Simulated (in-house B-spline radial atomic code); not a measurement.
# Cn³⁰⁺: excited configurations

Aim: the energies of several excited configurations of Cn³⁰⁺ above a reference configuration, each from its own self-consistent run.

Program: in-house B-spline radial atomic code version 1. Level of theory: Dirac-Hartree-Fock, average of configuration, Fermi nucleus, basis-set limit. These are calculated values, not measurements, unless marked.

**1. The atom as given**

```
element       : copernicium (Z = 112)
charge        : +30
electrons     : 82
configuration : [Xe] 4f14 5d10 5f2 6s2
Hamiltonian   : Dirac-Coulomb
nucleus       : Fermi, rms radius 6.072 fm
```

Outer shells as boxes (Hund's rule):

[Xe] 4f14 5d10 5f2 6s2
```
[Xe] core
4f [↑↓][↑↓][↑↓][↑↓][↑↓][↑↓][↑↓]
5d [↑↓][↑↓][↑↓][↑↓][↑↓]
5f [↑ ][↑ ][  ][  ][  ][  ][  ]
6s [↑↓]
```

The boxes draw the filling by Hund's rule, which heavy ions in jj coupling don't follow; these runs average over all states of the configuration.

The configuration is taken from the isoelectronic series, and need not be the lowest at this charge.

Settings, as recorded:

```ini
Z = 112
electrons = 82.0
configuration = [Xe] 4f14 5d10 5f2 6s2
hamiltonian = dirac
method = hf
spin_polarised = False
nucleus = fermi
rms_radius = 6.071585889341805
mass_number = 285
atomic_mass = 285.177227
speed_of_light = 137.035999084
```

From the earlier run of the reference: total energy -46956.362587 hartree. Levels, eight at most:

```
orbital  occupation  energy (eV)  <r> (bohr)
  5s1/2           2     -1618.56      0.4453
  5p1/2           2     -1501.03      0.4514
  5p3/2           4     -1266.55      0.5214
  5d3/2           4     -1087.50      0.5380
  5d5/2           6     -1051.23      0.5571
  5f5/2    0.857143      -845.80      0.5860
  5f7/2     1.14286      -836.96      0.5945
  6s1/2           2      -828.41      0.7840
```

**2. Configuration [Xe] 4f13 5d10 5f2 6s2 8s1**

Settings: those of step 1 with these lines changed.

```diff
@@ -2,3 +2,3 @@
 electrons = 82.0
-configuration = [Xe] 4f14 5d10 5f2 6s2
+configuration = [Xe] 4f13 5d10 5f2 6s2 8s1
 hamiltonian = dirac
```

From the run's result record (rounded, not every field):

```text
{
  "status": "converged",
  "iterations": 9,
  "energy [hartree]": {"total": -46901.0748195, "kinetic": 67048.1270847, "nuclear": -127213.636772, "coulomb": 13896.640917, "exact_exchange": -632.206049233},
  "breit [hartree]": {"gaunt": 88.54015, "retardation": -8.948148, "frequency_dependence": -2.553783},
  "qed [hartree]": {"uehling": -31.00562, "wichmann_kroll": 1.958901},
  "recoil [hartree]": 0.04387081,
  "orbitals [hartree, bohr; first row names the columns]": [
    ["name", "occ", "eps", "<r>"],
    ["1s1/2", 2.0, -7104.9613, 0.009823],
    ["2s1/2", 2.0, -1479.2047, 0.040269],
    ["2p1/2", 2.0, -1439.9737, 0.031275],
    ["2p3/2", 4.0, -1041.4503, 0.044634],
    ["3s1/2", 2.0, -425.21642, 0.10668],
    ["3p1/2", 2.0, -406.365, 0.098683],
    ["3p3/2", 4.0, -309.25795, 0.12232],
    ["3d3/2", 4.0, -280.21028, 0.10438],
    ["3d5/2", 6.0, -263.71009, 0.1108],
    ["4s1/2", 2.0, -146.7012, 0.22801],
    ["4p1/2", 2.0, -137.49068, 0.22355],
    ["4p3/2", 4.0, -109.18424, 0.265],
    ["4d3/2", 4.0, -94.949119, 0.25595],
    ["4d5/2", 6.0, -90.31797, 0.26694],
    ["5s1/2", 2.0, -60.872694, 0.44216],
    ["5p1/2", 2.0, -56.532317, 0.44784],
    ["5p3/2", 4.0, -47.732324, 0.51663],
    ["4f5/2", 5.5714, -71.871016, 0.24562],
    ["4f7/2", 7.4286, -70.512343, 0.25067],
    ["5d3/2", 4.0, -41.114146, 0.53186],
    ["5d5/2", 6.0, -39.741779, 0.55057],
    ["5f5/2", 0.85714, -32.145034, 0.57583],
    ["5f7/2", 1.1429, -31.804523, 0.58413],
    ["6s1/2", 2.0, -31.184309, 0.77457],
    ["8s1/2", 1.0, -13.291749, 1.7666]
  ],
  "sum_r [bohr^k]": {"-1": 1136.727, "1": 23.89692, "2": 13.49486},
  "energy_minus_base [hartree]": 55.2877678
}
```

Wall time 0.9 s (1 thread, shared host).

energy_minus_base is the energy less that of the reference run.

**3. Configuration [Xe] 4f13 5d10 5f2 6s2 8p1**

Settings: those of step 2 with these lines changed.

```diff
@@ -2,3 +2,3 @@
 electrons = 82.0
-configuration = [Xe] 4f13 5d10 5f2 6s2 8s1
+configuration = [Xe] 4f13 5d10 5f2 6s2 8p1
 hamiltonian = dirac
```

From the record:

```text
{
  "status": "converged",
  "iterations": 9,
  "energy [hartree]": {"total": -46899.8853205, "kinetic": 67044.7488162, "nuclear": -127205.645476, "coulomb": 13893.1936715, "exact_exchange": -632.182331843},
  "breit [hartree]": {"gaunt": 88.54084, "retardation": -8.94842, "frequency_dependence": -2.554682},
  "qed [hartree]": {"uehling": -31.00117, "wichmann_kroll": 1.95866},
  "recoil [hartree]": 0.04386332,
  "orbitals [hartree, bohr; first row names the columns]": [
    ["name", "occ", "eps", "<r>"],
    ["1s1/2", 2.0, -7105.0035, 0.009823],
    ["2s1/2", 2.0, -1479.2445, 0.040269],
    ["2p1/2", 2.0, -1440.0169, 0.031275],
    ["2p3/2", 4.0, -1041.4932, 0.044634],
    ["3s1/2", 2.0, -425.25725, 0.10668],
    ["3p1/2", 2.0, -406.4091, 0.098683],
    ["3p3/2", 4.0, -309.30188, 0.12232],
    ["3d3/2", 4.0, -280.25371, 0.10438],
    ["3d5/2", 6.0, -263.75356, 0.1108],
    ["4s1/2", 2.0, -146.74178, 0.22802],
    ["4p1/2", 2.0, -137.53478, 0.22355],
    ["4p3/2", 4.0, -109.22784, 0.265],
    ["4d3/2", 4.0, -94.992371, 0.25595],
    ["4d5/2", 6.0, -90.361112, 0.26694],
    ["5s1/2", 2.0, -60.911358, 0.44219],
    ["5p1/2", 2.0, -56.575005, 0.44781],
    ["5p3/2", 4.0, -47.773765, 0.51658],
    ["4f5/2", 5.5714, -71.914335, 0.24561],
    ["4f7/2", 7.4286, -70.555612, 0.25066],
    ["5d3/2", 4.0, -41.155087, 0.53183],
    ["5d5/2", 6.0, -39.78236, 0.55054],
    ["5f5/2", 0.85714, -32.18553, 0.57577],
    ["5f7/2", 1.1429, -31.844863, 0.58407],
    ["6s1/2", 2.0, -31.217655, 0.77468],
    ["8p1/2", 0.33333, -12.717389, 1.8157],
    ["8p3/2", 0.66667, -11.794543, 1.9589]
  ],
  "sum_r [bohr^k]": {"-1": 1136.656, "1": 24.041, "2": 14.09691},
  "energy_minus_base [hartree]": 56.4772668
}
```

Run time: 0.94 s. Hardware: 1 thread, shared host.

**4. Run with [Xe] 4f13 5d10 5f3 6s2**

Settings: those of step 3 with these lines changed.

```diff
@@ -2,3 +2,3 @@
 electrons = 82.0
-configuration = [Xe] 4f13 5d10 5f2 6s2 8p1
+configuration = [Xe] 4f13 5d10 5f3 6s2
 hamiltonian = dirac
```

From the record:

```text
{
  "status": "converged",
  "iterations": 9,
  "energy [hartree]": {"total": -46918.9204842, "kinetic": 67060.1148311, "nuclear": -127321.988256, "coulomb": 13976.5896759, "exact_exchange": -633.636735554},
  "breit [hartree]": {"gaunt": 88.53119, "retardation": -8.947594, "frequency_dependence": -2.553405},
  "qed [hartree]": {"uehling": -30.9989, "wichmann_kroll": 1.958512},
  "recoil [hartree]": 0.04385676,
  "orbitals [hartree, bohr; first row names the columns]": [
    ["name", "occ", "eps", "<r>"],
    ["1s1/2", 2.0, -7103.9414, 0.009823],
    ["2s1/2", 2.0, -1478.1379, 0.040269],
    ["2p1/2", 2.0, -1438.9208, 0.031275],
    ["2p3/2", 4.0, -1040.3808, 0.044633],
    ["3s1/2", 2.0, -424.12111, 0.10668],
    ["3p1/2", 2.0, -405.2746, 0.098686],
    ["3p3/2", 4.0, -308.17334, 0.12233],
    ["3d3/2", 4.0, -279.12437, 0.10438],
    ["3d5/2", 6.0, -262.62426, 0.11081],
    ["4s1/2", 2.0, -145.66927, 0.22809],
    ["4p1/2", 2.0, -136.461, 0.22363],
    ["4p3/2", 4.0, -108.17947, 0.26513],
    ["4d3/2", 4.0, -93.941187, 0.25612],
    ["4d5/2", 6.0, -89.31616, 0.26714],
    ["5s1/2", 2.0, -59.986323, 0.44315],
    ["5p1/2", 2.0, -55.661205, 0.44895],
    ["5p3/2", 4.0, -46.923346, 0.51844],
    ["4f5/2", 5.5714, -70.859991, 0.24583],
    ["4f7/2", 7.4286, -69.504145, 0.2509],
    ["5d3/2", 4.0, -40.338769, 0.53432],
    ["5d5/2", 6.0, -38.981742, 0.55331],
    ["5f5/2", 1.2857, -31.374122, 0.58049],
    ["5f7/2", 1.7143, -31.040036, 0.589],
    ["6s1/2", 2.0, -30.59233, 0.78055]
  ],
  "sum_r [bohr^k]": {"-1": 1137.695, "1": 22.78071, "2": 10.50686},
  "energy_minus_base [hartree]": 37.4421031
}
```

Run time: 0.8 s. Hardware: 1 thread, shared host.

Radial density 4πr²n(r) and radial functions P(r) = rR(r):

```
r (bohr)      4πr²n   4f7/2    5f7/2
 0.00113      83.12  0.0000   0.0000
 0.00170      118.9  0.0000   0.0000
 0.00257      159.0  0.0000   0.0000
 0.00387      192.4  0.0000   0.0000
 0.00583      203.9  0.0001   0.0001
 0.00878      187.5  0.0006   0.0004
  0.0132      169.5  0.0028   0.0017
  0.0199      192.9  0.0120   0.0071
  0.0300      227.4  0.0464   0.0275
  0.0453      198.3  0.1608   0.0946
  0.0682      206.3  0.4687   0.2714
   0.103      217.7  1.0945   0.6072
   0.155      153.8  1.8606   0.9095
   0.233      169.9  2.0924   0.6064
   0.352      78.50  1.3486  -0.5827
   0.530      59.15  0.4111  -1.4949
   0.798      17.29  0.0449  -1.0162
    1.20     0.9139  0.0012  -0.2163
    1.81   0.002385  0.0000  -0.0089
    2.73  4.477e-08  0.0000   0.0000
```

Clear maxima of the radial density (full grid of the record): 0.0058, 0.030, 0.084, 0.23 bohr.

X-ray form factor of the spherical density:

```
sinθ/λ (1/Å)  f (electrons)
           0         82.000
         0.1         81.233
         0.2         79.016
         0.3         75.584
         0.4         71.276
         0.6         61.516
         0.8         52.233
           1         44.655
         1.4         34.367
         1.8         27.567
         2.5         19.239
           4         12.078
           6          7.494
```

**5. [Xe] 4f13 5d10 5f2 6s2 9g1**

Settings: those of step 4 with these lines changed.

```diff
@@ -2,3 +2,3 @@
 electrons = 82.0
-configuration = [Xe] 4f13 5d10 5f3 6s2
+configuration = [Xe] 4f13 5d10 5f2 6s2 9g1
 hamiltonian = dirac
```

From the record:

```text
{
  "status": "converged",
  "iterations": 9,
  "energy [hartree]": {"total": -46894.3346748, "kinetic": 67037.7124158, "nuclear": -127175.103759, "coulomb": 13875.1612467, "exact_exchange": -632.104578398},
  "breit [hartree]": {"gaunt": 88.52852, "retardation": -8.946613, "frequency_dependence": -2.554045},
  "qed [hartree]": {"uehling": -31.00077, "wichmann_kroll": 1.958626},
  "recoil [hartree]": 0.0438594,
  "orbitals [hartree, bohr; first row names the columns]": [
    ["name", "occ", "eps", "<r>"],
    ["1s1/2", 2.0, -7105.2696, 0.009823],
    ["2s1/2", 2.0, -1479.4935, 0.040269],
    ["2p1/2", 2.0, -1440.269, 0.031275],
    ["2p3/2", 4.0, -1041.7398, 0.044634],
    ["3s1/2", 2.0, -425.48903, 0.10668],
    ["3p1/2", 2.0, -406.64196, 0.098682],
    ["3p3/2", 4.0, -309.53076, 0.12232],
    ["3d3/2", 4.0, -280.4864, 0.10437],
    ["3d5/2", 6.0, -263.98508, 0.1108],
    ["4s1/2", 2.0, -146.95873, 0.22801],
    ["4p1/2", 2.0, -137.752, 0.22354],
    ["4p3/2", 4.0, -109.44282, 0.26499],
    ["4d3/2", 4.0, -95.209494, 0.25594],
    ["4d5/2", 6.0, -90.577678, 0.26693],
    ["5s1/2", 2.0, -61.119872, 0.44217],
    ["5p1/2", 2.0, -56.783427, 0.4478],
    ["5p3/2", 4.0, -47.980426, 0.51654],
    ["4f5/2", 5.5714, -72.132632, 0.2456],
    ["4f7/2", 7.4286, -70.773616, 0.25065],
    ["5d3/2", 4.0, -41.362803, 0.53174],
    ["5d5/2", 6.0, -39.98955, 0.55043],
    ["5f5/2", 0.85714, -32.392438, 0.57559],
    ["5f7/2", 1.1429, -32.051534, 0.58388],
    ["6s1/2", 2.0, -31.41241, 0.7745],
    ["9g7/2", 0.44444, -6.5556471, 3.2167],
    ["9g9/2", 0.55556, -6.5477353, 3.221]
  ],
  "sum_r [bohr^k]": {"-1": 1136.383, "1": 25.34658, "2": 21.75481},
  "energy_minus_base [hartree]": 62.0279125
}
```

Wall time 2.6 s (1 thread, shared host).

**6. Configuration [Xe] 4f14 5d10 5f1 6s2 9p1**

Settings: those of step 5 with these lines changed.

```diff
@@ -2,3 +2,3 @@
 electrons = 82.0
-configuration = [Xe] 4f13 5d10 5f2 6s2 9g1
+configuration = [Xe] 4f14 5d10 5f1 6s2 9p1
 hamiltonian = dirac
```

From the record:

```text
{
  "status": "converged",
  "iterations": 9,
  "energy [hartree]": {"total": -46934.4768747, "kinetic": 67072.9405218, "nuclear": -127339.142086, "coulomb": 13968.8228442, "exact_exchange": -637.098155063},
  "breit [hartree]": {"gaunt": 88.55768, "retardation": -8.947725, "frequency_dependence": -2.552813},
  "qed [hartree]": {"uehling": -30.99711, "wichmann_kroll": 1.958403},
  "recoil [hartree]": 0.04385099,
  "orbitals [hartree, bohr; first row names the columns]": [
    ["name", "occ", "eps", "<r>"],
    ["1s1/2", 2.0, -7103.772, 0.009823],
    ["2s1/2", 2.0, -1477.9349, 0.040268],
    ["2p1/2", 2.0, -1438.7273, 0.031274],
    ["2p3/2", 4.0, -1040.1724, 0.044632],
    ["3s1/2", 2.0, -423.88621, 0.10669],
    ["3p1/2", 2.0, -405.04228, 0.098693],
    ["3p3/2", 4.0, -307.95832, 0.12235],
    ["3d3/2", 4.0, -278.90554, 0.10441],
    ["3d5/2", 6.0, -262.40749, 0.11084],
    ["4s1/2", 2.0, -145.71886, 0.22845],
    ["4p1/2", 2.0, -136.50903, 0.22402],
    ["4p3/2", 4.0, -108.36447, 0.26577],
    ["4d3/2", 4.0, -94.123516, 0.25687],
    ["4d5/2", 6.0, -89.53071, 0.26797],
    ["5s1/2", 2.0, -60.544319, 0.44428],
    ["5p1/2", 2.0, -56.2134, 0.45016],
    ["5p3/2", 4.0, -47.530664, 0.5194],
    ["4f5/2", 6.0, -70.906947, 0.24711],
    ["4f7/2", 8.0, -69.563665, 0.25224],
    ["5d3/2", 4.0, -40.916091, 0.53538],
    ["5d5/2", 6.0, -39.566576, 0.5542],
    ["5f5/2", 0.42857, -32.025988, 0.58096],
    ["5f7/2", 0.57143, -31.694075, 0.58926],
    ["6s1/2", 2.0, -31.193792, 0.77781],
    ["9p1/2", 0.33333, -9.3582119, 2.4687],
    ["9p3/2", 0.66667, -8.7730985, 2.6345]
  ],
  "sum_r [bohr^k]": {"-1": 1137.848, "1": 24.48175, "2": 17.23102},
  "energy_minus_base [hartree]": 21.8857126
}
```

Run time: 1.5 s. Hardware: 1 thread, shared host.

**7. All configurations in order**

| net move | configuration | energy above the reference (eV) | largest <r> (bohr) |
| --- | --- | --- | --- |
| 5f → 9p | [Xe] 4f14 5d10 5f1 6s2 9p1 | 595.54 | 2.63 |
| 4f → 5f | [Xe] 4f13 5d10 5f3 6s2 | 1018.85 | 0.781 |
| 4f → 8s | [Xe] 4f13 5d10 5f2 6s2 8s1 | 1504.46 | 1.77 |
| 4f → 8p | [Xe] 4f13 5d10 5f2 6s2 8p1 | 1536.82 | 1.96 |
| 4f → 9g | [Xe] 4f13 5d10 5f2 6s2 9g1 | 1687.87 | 3.22 |

Quantum defects of the promoted electron, δ = n − ζ/√(−2ε) with ζ = 31 and ε its orbital energy in hartree:

| promotion | δ |
| --- | --- |
| 5f → 9p | 1.680 |
| 4f → 8s | 1.987 |
| 4f → 8p | 1.699 |
| 4f → 9g | 0.436 |

What this shows: The energies run from 595.54 eV (5f → 9p) to 1687.87 eV (4f → 9g). 4 of them lie more than 2 % above the ionisation threshold that Koopmans' theorem gives (828.41 eV), where such states can decay by emitting an electron. Two partly filled shells share a symmetry and can mix in the average, which may lower the energy, for: 4f → 5f; 4f → 8s; 4f → 8p; 4f → 9g. These are averages over configurations, without correlation, not spectroscopic levels.
